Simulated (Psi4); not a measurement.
**CH4FGeN (SMILES [H]/N=[C](/F)[GeH3]) at B3LYP/6-31G(d) (spherical functions)**

Aim: the vertical singlet–triplet gap of CH4FGeN at B3LYP/6-31G* (spherical functions), from 2 runs. 

The results are computed with Psi4 1.11.

1 further run of the same task is left out (set aside as unsound or not needed). Runs told in other sessions of the task aren't counted.

### 1 Starting point

CH4FGeN: 8 atoms, total charge 0, spin state singlet. SMILES: `[H]/N=[C](/F)[GeH3]`. The shape is that of a PBE0-D4/def2-TZVP optimisation.

Bond lengths: N1–C2 1.246 Å, C2–F3 1.346 Å, C2–Ge4 1.978 Å, N1–H5 1.016 Å, Ge4–H6 1.532 Å, Ge4–H7 1.534 Å, Ge4–H8 1.532 Å. Angles: N1–C2–F3 117.4°, N1–C2–Ge4 131.1°, F3–C2–Ge4 111.5°, C2–N1–H5 111.2°, C2–Ge4–H6 108.9°, C2–Ge4–H7 106.6°, C2–Ge4–H8 108.9°, H6–Ge4–H7 111.0°, H6–Ge4–H8 110.4°, H7–Ge4–H8 111.0°.

### 2 Energy and gradient at B3LYP/6-31G(d) (spherical functions)

The input, calc.inp:

```
memory 2200 mb

molecule geom {
  0 1
  N      3.58273176     0.42008612    -0.65856955
  C      1.71606029     0.05158952     0.72867839
  F      2.14937449    -0.24018419     3.21706975
  Ge    -1.92733167    -0.19615357    -0.06708528
  H      3.05606509     0.61491688    -2.49424951
  H     -3.33763428     1.90276523     1.34227247
  H     -2.17261813     0.13530439    -2.93644543
  H     -2.89260378    -2.79603877     0.76288244
  units au
  symmetry c1
}

set basis 6-31G*
set puream true
set e_convergence 1e-09
set d_convergence 1e-08
set scf_type pk
set dft_radial_points 99
set dft_spherical_points 590

gradient("b3lyp")
print_variables()
```

Run with:

```bash
psi4 calc.inp calc.out -n 1
```

calc.out:

```text
[...]
  Running in c1 symmetry.
[...]
  Nuclear repulsion =  257.992180007590889
[...]
  Multiplicity = 1
[...]
  Nalpha       = 29
  Nbeta        = 29
[...]
    Number of basis functions: 82
[...]
   @RKS iter   1: -2270.19831084886891   -1.88069e+00   3.39597e-02 ADIIS/DIIS
[...]
   @RKS iter  12: -2271.82671412034597   -4.54747e-12   6.91122e-09 DIIS
[...]
    Orbital Energies [Eh]
    ---------------------
    Doubly Occupied:
       1A   -398.749020     2A    -49.827849     3A    -44.351368
       4A    -44.351112     5A    -44.351080     6A    -24.705052
       7A    -14.330370     8A    -10.302866     9A     -6.257828
      10A     -4.428615    11A     -4.428003    12A     -4.427794
      13A     -1.234360    14A     -1.232455    15A     -1.232057
      16A     -1.229713    17A     -1.229659    18A     -1.224176
      19A     -0.920092    20A     -0.633758    21A     -0.587441
      22A     -0.512049    23A     -0.468921    24A     -0.458271
      25A     -0.384567    26A     -0.366562    27A     -0.357019
      28A     -0.316072    29A     -0.279245
[...]
  @RKS Final Energy: -2271.82671412034597
   => Energetics <=
    Nuclear Repulsion Energy =            257.9921800075908891
    One-Electron Energy =               -3674.5169024683364114
    Two-Electron Energy =                1227.9217741470640703
    DFT Exchange-Correlation Energy =     -83.2237658066648720
    Empirical Dispersion Energy =           0.0000000000000000
    VV10 Nonlocal Energy =                  0.0000000000000000
    Total Energy =                      -2271.8267141203464234
[...]
 Multipole Moments:
 ------------------------------------------------------------------------------------
     Multipole            Electronic (a.u.)      Nuclear  (a.u.)        Total (a.u.)
 ------------------------------------------------------------------------------------
 L = 1.  Multiply by 2.5417464519 to convert [e a0] to [Debye]
 Dipole X            :         -5.7428838            4.8042873           -0.9385965
 Dipole Y            :         -0.6721211            0.6620271           -0.0100940
 Dipole Z            :          0.8347359           -1.4420851           -0.6073493
 Magnitude           :                                                    1.1180065
[...]
  -Total Gradient:
     Atom            X                  Y                   Z
    ------   -----------------  -----------------  -----------------
       1       -0.013264842900    -0.002287754079     0.007393964888
       2        0.009917031461     0.001242018333    -0.001956383612
       3        0.000043137741     0.001207821907    -0.009127984412
       4       -0.000858913310     0.000048866769    -0.000911009626
       5        0.000103866751    -0.000480377200     0.003722197100
       6        0.001845031646    -0.002141771926    -0.001441341917
       7        0.000840284441    -0.000323164895     0.003158847225
       8        0.001384734286     0.002733261749    -0.000823361445
[...]
```

Wall time 23 s (1 thread of Intel Xeon Platinum 8488C (Sapphire Rapids), shared host); peak memory 1.1 GiB.

### 3 The triplet, same level

The input, calc.py:

```python
import psi4

psi4.set_memory(2200000000)
psi4.set_num_threads(1)
psi4.set_output_file('output.dat', False)

m = psi4.geometry("""
0 3
N
C 1 1.246064
F 2 1.345504 1 117.35015
Ge 2 1.977801 1 131.12572 3 179.97709
H 1 1.015835 2 111.20808 3 179.99373
H 4 1.531939 2 108.85543 1 -119.12724
H 4 1.533999 6 110.96278 2 -117.00607
H 4 1.531874 6 110.43461 7 -123.51613
units angstrom
symmetry c1
no_reorient
no_com
""")

psi4.set_options({
    'reference': 'uks',
    'puream': True,
    'e_convergence': 1e-09,
    'd_convergence': 1e-08,
    'scf_type': 'pk',
    'dft_radial_points': 99,
    'dft_spherical_points': 590,
    'maxiter': 100,
})

e_tot, wfn = psi4.gradient("b3lyp/6-31G*", return_wfn=True)
psi4.oeprop(wfn, "DIPOLE", "WIBERG_LOWDIN_INDICES", "MAYER_INDICES", title="B3LYP")
print('gradient / Eh bohr^-1')
print(e_tot.np.round(6))
print(f'energy = {wfn.energy():.10f} Eh')
```

Run with:

```bash
python calc.py
```

output.dat:

```text
[...]
  Running in c1 symmetry.
[...]
  Nuclear repulsion =  257.992174955886014
[...]
  Multiplicity = 3
[...]
  Nalpha       = 30
  Nbeta        = 28
[...]
    Number of basis functions: 82
[...]
   @UKS iter   1: -2270.10514479362337   -1.78753e+00   3.34693e-02 DIIS/ADIIS
[...]
   @UKS iter  18: -2271.64541297819869   -3.00133e-11   4.70797e-09 DIIS
[...]
   @S^2 Observed:                2.006210657E+00
[...]
    Orbital Energies [Eh]
    ---------------------
    Alpha Occupied:
       1A   -398.749386     2A    -49.827204     3A    -44.351454
       4A    -44.350459     5A    -44.350111     6A    -24.691742
       7A    -14.367803     8A    -10.260827     9A     -6.257807
      10A     -4.430438    11A     -4.427588    12A     -4.426439
      13A     -1.234761    14A     -1.232701    15A     -1.232026
      16A     -1.228960    17A     -1.228602    18A     -1.213059
      19A     -0.945076    20A     -0.639211    21A     -0.590749
      22A     -0.517876    23A     -0.472388    24A     -0.465906
      25A     -0.400690    26A     -0.364577    27A     -0.358700
      28A     -0.343851    29A     -0.325457    30A     -0.097436
    Alpha Virtual:
[...]
  @UKS Final Energy: -2271.64541297819869
   => Energetics <=
    Nuclear Repulsion Energy =            257.9921749558860142
    One-Electron Energy =               -3674.4822101554027540
    Two-Electron Energy =                1228.0870860118216115
    DFT Exchange-Correlation Energy =     -83.2424637905039049
    Empirical Dispersion Energy =           0.0000000000000000
    VV10 Nonlocal Energy =                  0.0000000000000000
    Total Energy =                      -2271.6454129781986921
  UHF NO Occupations:
  HONO-2 :   28  A 1.9984454
  HONO-1 :   29  A 1.0000000
[...]
  -Total Gradient:
     Atom            X                  Y                   Z
    ------   -----------------  -----------------  -----------------
       1       -0.000043449223    -0.051947122748     0.116076622754
       2        0.000188733366     0.020645761588    -0.134205265789
       3       -0.000026228420     0.018954986737    -0.020863635127
       4        0.000053181960     0.005546275078     0.018698933225
       5        0.000021936491     0.009137817748     0.030782768214
       6       -0.005418981386     0.000443899468    -0.006114541952
       7       -0.000016379049    -0.003495258865     0.001677202810
       8        0.005241084775     0.000696978756    -0.006050290477
[...]
 Multipole Moments:
 ------------------------------------------------------------------------------------
     Multipole            Electronic (a.u.)      Nuclear  (a.u.)        Total (a.u.)
 ------------------------------------------------------------------------------------
 L = 1.  Multiply by 2.5417464519 to convert [e a0] to [Debye]
 Dipole X            :          0.0002158           -0.0006345           -0.0004186
 Dipole Y            :          2.6133040           -1.7103004            0.9030036
 Dipole Z            :          4.6913469           -4.7617152           -0.0703684
 Magnitude           :                                                    0.9057413
[...]
```

Standard output:

```text
gradient / Eh bohr^-1
[[-4.30000e-05 -5.19470e-02  1.16077e-01]
 [ 1.89000e-04  2.06460e-02 -1.34205e-01]
 [-2.60000e-05  1.89550e-02 -2.08640e-02]
 [ 5.30000e-05  5.54600e-03  1.86990e-02]
 [ 2.20000e-05  9.13800e-03  3.07830e-02]
 [-5.41900e-03  4.44000e-04 -6.11500e-03]
 [-1.60000e-05 -3.49500e-03  1.67700e-03]
 [ 5.24100e-03  6.97000e-04 -6.05000e-03]]
energy = -2271.6454129782 Eh
```

Wall time 36 s (1 thread of Intel Xeon Platinum 8488C (Sapphire Rapids), shared host); peak memory 1.1 GiB.

### 4 Summary of results

Level: B3LYP/6-31G* (spherical functions).

| quantity | value |
| --- | --- |
| singlet: total energy | -2271.82671 Eh |
| singlet: dipole moment | 2.84 D |
| singlet: HOMO energy | -7.60 eV |
| singlet: LUMO energy | -0.40 eV |
| singlet: HOMO–LUMO gap | 7.20 eV |
| singlet: largest force on an atom | 0.790 eV/Å |
| triplet: total energy | -2271.64541 Eh |
| triplet: dipole moment | 2.30 D |
| triplet: HOMO energy (highest over α and β) | -2.65 eV |
| triplet: ⟨S²⟩ | 2.006 |
| triplet: largest force on an atom | 6.982 eV/Å |
| vertical energy of the triplet above the singlet | 4.933 eV |

At this shape the triplet lies 4.93 eV (476 kJ/mol) above the singlet. The largest force (singlet) is 0.79 eV/Å: the shape isn't a stationary point for this species at this level. 
